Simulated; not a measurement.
# F: from a first cell to all-electron results

What cell, bands and charges does F2 molecule in a box have, and do the methods agree? The runs shown use PAW, LAPW and crystal datasets. Its runs: relaxed (PAW); the reference run (LAPW, PAW and crystal datasets).

Computed with an electronic-structure code (DFT r²SCAN, with the methods named in each step, unless a step's input says otherwise).

### Step 1. Starting point

Symmetry: Pmmm, No. 47, orthorhombic system. The conventional cell has a = 9.000 Å, b = 9.200 Å, c = 10.400 Å, α = 90.00°, β = 90.00°, γ = 90.00°. F (site symmetry mm2) is surrounded by 1 F at 1.42 Å.

Coordinates:

```cif
data_structure
_symmetry_space_group_name_H-M 'Pmmm'
_symmetry_Int_Tables_number 47
_cell_length_a 9.0000
_cell_length_b 9.2000
_cell_length_c 10.4000
_cell_angle_alpha 90.000
_cell_angle_beta 90.000
_cell_angle_gamma 90.000
_cell_volume 861.12
loop_
_atom_site_label
_atom_site_type_symbol
_atom_site_symmetry_multiplicity
_atom_site_Wyckoff_symbol
_atom_site_fract_x
_atom_site_fract_y
_atom_site_fract_z
_atom_site_occupancy
F1 F 2 t 0.50000 0.50000 0.43173 1
```

The file gives the conventional cell by its symmetry; the runs use the cell typed in the input.

Atoms are numbered in the order of the input: F1, F2.

### Step 2. Relaxed, PAW

Contents of input.yaml:

```yaml
crystal:
  lattice:
    - [9.0, 0.0, 0.0]
    - [0.0, 9.2, 0.0]
    - [0.0, 0.0, 10.4]
  atoms:
    - { symbol: F, position: [0.5, 0.5, 0.43173077] }
    - { symbol: F, position: [0.5, 0.5, 0.56826923] }
kpoints:
  mp_grid: { grid: [1, 1, 1] }
scf:
  occupations: { method: fermi_dirac, width: 0.01 }
hamiltonian:
  xc: r2scan
  pseudopotentials: { kind: paw }
output:
  forces: true
  stress: true
  write_density: true
  write_potential: true
  elf: true
  volumetric_format: npy
relax:
  f_tol: 0.003
  max_steps: 80
```

On the command line:

```bash
$ dft run input.yaml --threads 4 --pin off --max-ram 10240MiB --backend cpu --events-out ev --progress --plain --runs-dir out
```

The program printed (excerpt; [...] marks lines left out):

```text
Warning: output.stress: scf.convergence.dr2_threshold = 9e-9 eV (the default of a walk held to its f_tol) is looser than the 2e-10 eV advised for a printed stress (1e-10 eV for each atom of the cell: 2). What an SCF threshold leaves in a stress goes as its square root, and in the free [...]
Pseudopotentials: kind: paw
Pseudopotential: F, paw, valence charge 7, recommended cutoff 500 eV (meta_gga)
Functional definition: r2SCAN
[...]
Crystal: 2 atoms, lattice volume = 861.120 Å³
Basis set: ecut = 500 eV, 21889 PW (Γ), exchange–correlation on 288×288×320 points (64 copies of the dense FFT grid, shifted against one another)
Bands: 11, of which v1, the nominal top of the filled ones, is band 7 counted from 1 (6 counted from 0)
Symmetry: 8 space group operations
Space group: Pmmm (ITA 47), of the structure as read, at distance tolerance 9.5e-5 Å
k-points: 1
[...]
SCF iter   1: F=—  HF=-1613.689771 eV  |F-HF|=—  |Δ(HF+E_count)|=         —  Δρ=1.36e-3  dr2=1.15e-2  dr2_τ=1.16e-1  ethr=1.77e-3  ⟨swp⟩=5.0  Hψ=62  notcnv=0
[...]
relax step   1: F+E_penalty+E_count = -1613.70062031 eV  Δ(F+E_penalty+E_count) = +0.000e0 eV  max|allowed force component| = 8.687e-1 eV/Å  Δτ_max = 0.0000 Å  (6 SCF iters, dr2 threshold 2.25e-7 eV, accepted)
[...]
relax step   3: F+E_penalty+E_count = -1613.71141892 eV  Δ(F+E_penalty+E_count) = -1.667e-3 eV  max|allowed force component| = 1.862e-2 eV/Å  Δτ_max = 0.0049 Å  (4 SCF iters, dr2 threshold 7.67e-6 eV, accepted)
[...]
relax step   4: F+E_penalty+E_count = -1613.71139261 eV  Δ(F+E_penalty+E_count) = +2.631e-5 eV  max|allowed force component| = 4.840e-2 eV/Å  Δτ_max = 0.0008 Å  (4 SCF iters, rejected (line search))
SCF iter   1: F=—  HF=-1613.711295 eV  |F-HF|=—  |Δ(HF+E_count)|=         —  Δρ=1.68e-4  dr2=3.04e-5  dr2_τ=1.14e-4  ethr=2.14e-6  ⟨swp⟩=2.0  Hψ=38  notcnv=0
[...]
```

### Step 3. More of the same log: relaxed, PAW files

The log, continued:

```text
SCF iter   2: F=—  HF=-1613.711382 eV  |F-HF|=—  |Δ(HF+E_count)|=   8.66e-5  Δρ=7.86e-5  dr2=5.31e-6  dr2_τ=3.11e-6  ethr=2.17e-7  ⟨swp⟩=2.0  Hψ=29  notcnv=0
SCF iter   3: F=—  HF=-1613.711419 eV  |F-HF|=—  |Δ(HF+E_count)|=   3.65e-5  Δρ=1.60e-5  dr2=3.00e-7  dr2_τ=1.55e-7  ethr=3.79e-8  ⟨swp⟩=3.0  Hψ=17  notcnv=0
SCF iter   4: F=-1613.711419 eV  HF=-1613.711419 eV  |F-HF|=5.37e-9  |Δ(HF+E_count)|=   3.91e-7  Δρ=1.50e-6  dr2=2.60e-9  dr2_τ=1.49e-9  ethr=6.43e-11  ⟨swp⟩=5.0  Hψ=57  notcnv=0
SCF 5 converged in 4 iterations: F = -1613.711419 eV  dr2 = 2.60e-9
relax step   5: F+E_penalty+E_count = -1613.71141893 eV  Δ(F+E_penalty+E_count) = -5.787e-9 eV  max|allowed force component| = 1.741e-2 eV/Å  Δτ_max = 0.0000 Å  (4 SCF iters, accepted)
SCF iter   1: F=—  HF=-1613.711269 eV  |F-HF|=—  |Δ(HF+E_count)|=         —  Δρ=1.69e-4  dr2=3.06e-5  dr2_τ=1.15e-4  ethr=2.20e-6  ⟨swp⟩=2.0  Hψ=38  notcnv=0
preconditioner: auto → Resta (q_TF=auto, 1.373 Å⁻¹)  ε∞=1.1  [insulator: Δε(μ)=4.748 eV  Ē_g=11.850 eV  σ=0.010 eV  W_gap=1.00  n_scr=30 (ndim 8)  ℏωp=4.0 eV  f_vac=0.937  D(μ)=0.00/eV (n_scr^D=0)  ε∞_Penn≈1.1  vacuum switching on, ρ_ref=1.0e-2 e/Å³]
SCF iter   2: F=—  HF=-1613.711352 eV  |F-HF|=—  |Δ(HF+E_count)|=   8.29e-5  Δρ=7.92e-5  dr2=5.39e-6  dr2_τ=3.17e-6  ethr=2.19e-7  ⟨swp⟩=2.0  Hψ=29  notcnv=0
SCF iter   3: F=—  HF=-1613.711392 eV  |F-HF|=—  |Δ(HF+E_count)|=   3.94e-5  Δρ=1.56e-5  dr2=2.91e-7  dr2_τ=1.48e-7  ethr=3.85e-8  ⟨swp⟩=3.0  Hψ=17  notcnv=0
SCF iter   4: F=-1613.711392 eV  HF=-1613.711392 eV  |F-HF|=5.20e-9  |Δ(HF+E_count)|=   3.72e-7  Δρ=1.51e-6  dr2=2.59e-9  dr2_τ=1.51e-9  ethr=1.35e-10  ⟨swp⟩=5.0  Hψ=57  notcnv=0
SCF 6 converged in 4 iterations: F = -1613.711392 eV  dr2 = 2.59e-9
relax step   6: F+E_penalty+E_count = -1613.71139212 eV  Δ(F+E_penalty+E_count) = +2.681e-5 eV  max|allowed force component| = 4.880e-2 eV/Å  Δτ_max = 0.0009 Å  (4 SCF iters, rejected (line search))
SCF iter   1: F=—  HF=-1613.711338 eV  |F-HF|=—  |Δ(HF+E_count)|=         —  Δρ=1.25e-4  dr2=1.68e-5  dr2_τ=6.28e-5  ethr=1.19e-6  ⟨swp⟩=2.0  Hψ=38  notcnv=0
preconditioner: auto → Resta (q_TF=auto, 1.373 Å⁻¹)  ε∞=1.1  [insulator: Δε(μ)=4.768 eV  Ē_g=11.862 eV  σ=0.010 eV  W_gap=1.00  n_scr=30 (ndim 8)  ℏωp=4.0 eV  f_vac=0.937  D(μ)=0.00/eV (n_scr^D=0)  ε∞_Penn≈1.1  vacuum switching on, ρ_ref=1.0e-2 e/Å³]
SCF iter   2: F=—  HF=-1613.711413 eV  |F-HF|=—  |Δ(HF+E_count)|=   7.46e-5  Δρ=5.83e-5  dr2=2.93e-6  dr2_τ=1.72e-6  ethr=1.20e-7  ⟨swp⟩=2.0  Hψ=29  notcnv=0
SCF iter   3: F=—  HF=-1613.711423 eV  |F-HF|=—  |Δ(HF+E_count)|=   9.54e-6  Δρ=1.18e-5  dr2=1.66e-7  dr2_τ=8.48e-8  ethr=2.10e-8  ⟨swp⟩=3.0  Hψ=17  notcnv=0
SCF iter   4: F=-1613.711423 eV  HF=-1613.711423 eV  |F-HF|=3.45e-9  |Δ(HF+E_count)|=   2.22e-7  Δρ=1.11e-6  dr2=1.43e-9  dr2_τ=8.29e-10  ethr=1.35e-10  ⟨swp⟩=7.0  Hψ=51  notcnv=0
SCF 7 converged in 4 iterations: F = -1613.711423 eV  dr2 = 1.43e-9
relax step   7: F+E_penalty+E_count = -1613.71142273 eV  Δ(F+E_penalty+E_count) = -3.799e-6 eV  max|allowed force component| = 1.041e-4 eV/Å  Δτ_max = 0.0002 Å  (4 SCF iters, accepted)
NSCF: frozen V_eff on 1 k-points
the band table was solved once a step of the walk had ended and its energy, with any forces and stress, was formed, with the checks that follow a solve (136 applications of the Hamiltonian). They found nothing against the state; the energy, forces and stress were not computed again (output.eigenvalues in the input reference)
iter 1 solved again at ethr=1.02e-11 eV; its pass at ethr=3.10e-3 eV (dr2=1.43e-9 eV) is discarded
SCF iter   1: F=—  HF=-1613.711423 eV  |F-HF|=—  |Δ(HF+E_count)|=         —  Δρ=1.11e-6  dr2=1.43e-9  dr2_τ=8.29e-10  ethr=1.02e-11  ⟨swp⟩=1.0  Hψ=51  notcnv=0
preconditioner: auto → Resta (q_TF=auto, 1.373 Å⁻¹)  ε∞=1.1  [insulator: Δε(μ)=4.767 eV  Ē_g=11.853 eV  σ=0.010 eV  W_gap=1.00  n_scr=30 (ndim 8)  ℏωp=4.0 eV  f_vac=0.937  D(μ)=0.00/eV (n_scr^D=0)  ε∞_Penn≈1.1  vacuum switching on, ρ_ref=1.0e-2 e/Å³]
SCF iter   2: F=-1613.711423 eV  HF=-1613.711423 eV  |F-HF|=5.46e-10  |Δ(HF+E_count)|=   2.97e-9  Δρ=5.64e-7  dr2=3.58e-10  dr2_τ=1.84e-10  ethr=1.02e-11  ⟨swp⟩=5.0  Hψ=43  notcnv=0
SCF 8 converged in 2 iterations: F = -1613.711423 eV  dr2 = 3.58e-10
NSCF: frozen V_eff on 1 k-points
the band table was solved once a step of the walk had ended and its energy, with any forces and stress, was formed, with the checks that follow a solve (114 applications of the Hamiltonian). They found nothing against the state; the energy, forces and stress were not computed again (output.eigenvalues in the input reference)
WARN: The output density's exchange-correlation potential varies sharply where the density is thin. Do not read a vacuum level from v_tot or v_xc, or from such a field of the output density. On a cell that repeats whose density bears no net charge and no dipole along the vacuum's axis use v_es (v_loc + v_h of the components); under efield.dipole_correction with no amplitude use v_es + v_field, which holds any external_charges[].barrier, or the levels of the report's work_function block, which leave it out; under a non-zero efield.amplitude the vacuum is tilted and has no level; on a cell that repeats and bears such a dipole with no correction it is tilted too, and efield.dipole_correction with no amplitude gives each side of its ramp a level where efield: is served; in a cell that repeats whose density bears a net charge (total_charge, or a fill off its count) it is curved and has none; of a slab under crystal.periodic whose density bears no net charge use v_es, which has a level on each side, short of where the two are joined; of another it falls or rises all the way out and has none; of a slab beside external_charges read slab_vacuum_level instead, which it has where they leave it neutral. The grid or the basis barely resolves most such structure, and the values can differ between equally converged runs; as a rule a tighter scf.convergence.dr2_threshold does not remove it. Where the density itself ripples (under the LDA too) a higher basis.ecutwfc lessens it. The files hold the spikes' plane waves up to the density's cutoff. Files: v_tot_of_output_density and the like, and their columns of v_z.tsv (output.write_potential); v_xc_of_output_density and the like, and their columns of v_comp_z.tsv (output.write_potential_components). Measured: with its Gaussian average of σ = 0.25 Å subtracted twice, the exchange-correlation potential is over 0.1 eV at 1465 of the grid points where the equally averaged density (valence and model cores) is under 1e-3 e/Å³, and 0.666 eV at the most among them, at an averaged density of 2.4e-6 e/Å³. The input density's (outcome.potential() and, of a run that writes arrays, v_tot and v_xc) is over 0.1 eV, so measured, at 1509 points of its own thin density, 0.733 eV at the most. See output.write_potential in the manual, Limitations
SCF converged after 2 iterations
Free energy (F): -1613.711423 eV
Harris-Foulkes:  -1613.711423 eV  (|F-HF|=5.46e-10)
Internal energy: -1613.711423 eV  (E = F + TS)
E sigma→0 (E₀):  -1613.711423 eV
Fermi energy:    -7.315898 eV
--- Per-component energies (eV) ---
  E_band       = -252.397345
  E_kinetic    = 406.736509
  E_local      = -2935.990419  (includes V_loc(G=0)·N_el)
  E_nonlocal   = 145.995506
  E_hartree    = 1237.911564
  E_xc         = -154.456766
  E_vxc        = -228.156193  (∫ρ·V_xc dr)
  E_paw        = -403.268108  (= ΣΔE_a)
  E_vpaw       = -134.887053  (= ΣTr[D̂ρ^β])
  E_aug_tail   = 0.001990  (compensation charges beyond the density's cutoff)
  E_vtau       = 18.079344  (kinetic-family band-sum trace: ∫τ·v_τ [+ j·A + Jᵃ·Aᵃ] dr)
  E_ewald      = 89.421084
  E_core_change = -0.062783  (= ΣΔE_core)
  E_smearing   = -0.000000  (= −TS)
  E_closure    = -0.000000  (closes the sum)
  Σ components = -1613.711423   (vs F -1613.711423, Δ=0.00e0)
--- Forces (eV/Å), atoms counted from 1 ---
  atom   1  F     -0.00000000     0.00000000    -0.00001069
  atom   2  F      0.00000000    -0.00000000     0.00001069
  max |Σ_I F_I| component: 8.08e-28 eV/Å
--- Stress (GPa, compression-positive) ---
        0.000033       0.000000       0.000000
        0.000000       0.000378      -0.000000
        0.000000      -0.000000      -0.000643
  P = ⅓ Tr σ = -0.0001 GPa (-0.001 kbar)
--- Band table (eV) ---
  k-point 0: bands = ["-35.6190", "-28.9089", "-15.6059", "-13.3295", "-13.3295", "-9.7029", "-9.7029", "-4.9358", "0.0701", "1.4665", "1.4741"]
--- Relaxed structure (7 steps of the walk, 5 accepted, 0 SCFs on fresh bases) ---
  F+E_penalty+E_count = -1613.71142273 eV   max|allowed force component| = 1.041e-4 eV/Å
  atoms:
    - { symbol: F, position: [0.5, 0.5000000000000001, 0.43289583091561656] }
    - { symbol: F, position: [0.5, 0.5000000000000001, 0.5671041690843834] }
```

It took 44 s on 4 threads of Arm Neoverse V1, shared host; peak memory 2.2 GiB.

Step by step:

```
step  energy from step 1 (eV/cell)  largest force component (eV/Å)
   1                        0.0000                          0.8687
   2                       -0.0091                          0.3504
   3                       -0.0108                          0.0186
  4x                       -0.0108                          0.0484
   5                       -0.0108                          0.0174
  6x                       -0.0108                          0.0488
   7                       -0.0108                          0.0001
```

Step 1 is the start. 2 steps were tried and not accepted (marked x).

The largest move, 0.01 Å, is shared by several atoms, F1 among them.

In short: pressure 0.00 GPa; gap on the k mesh 4.77 eV.

(Continued in part 2 of 2.)
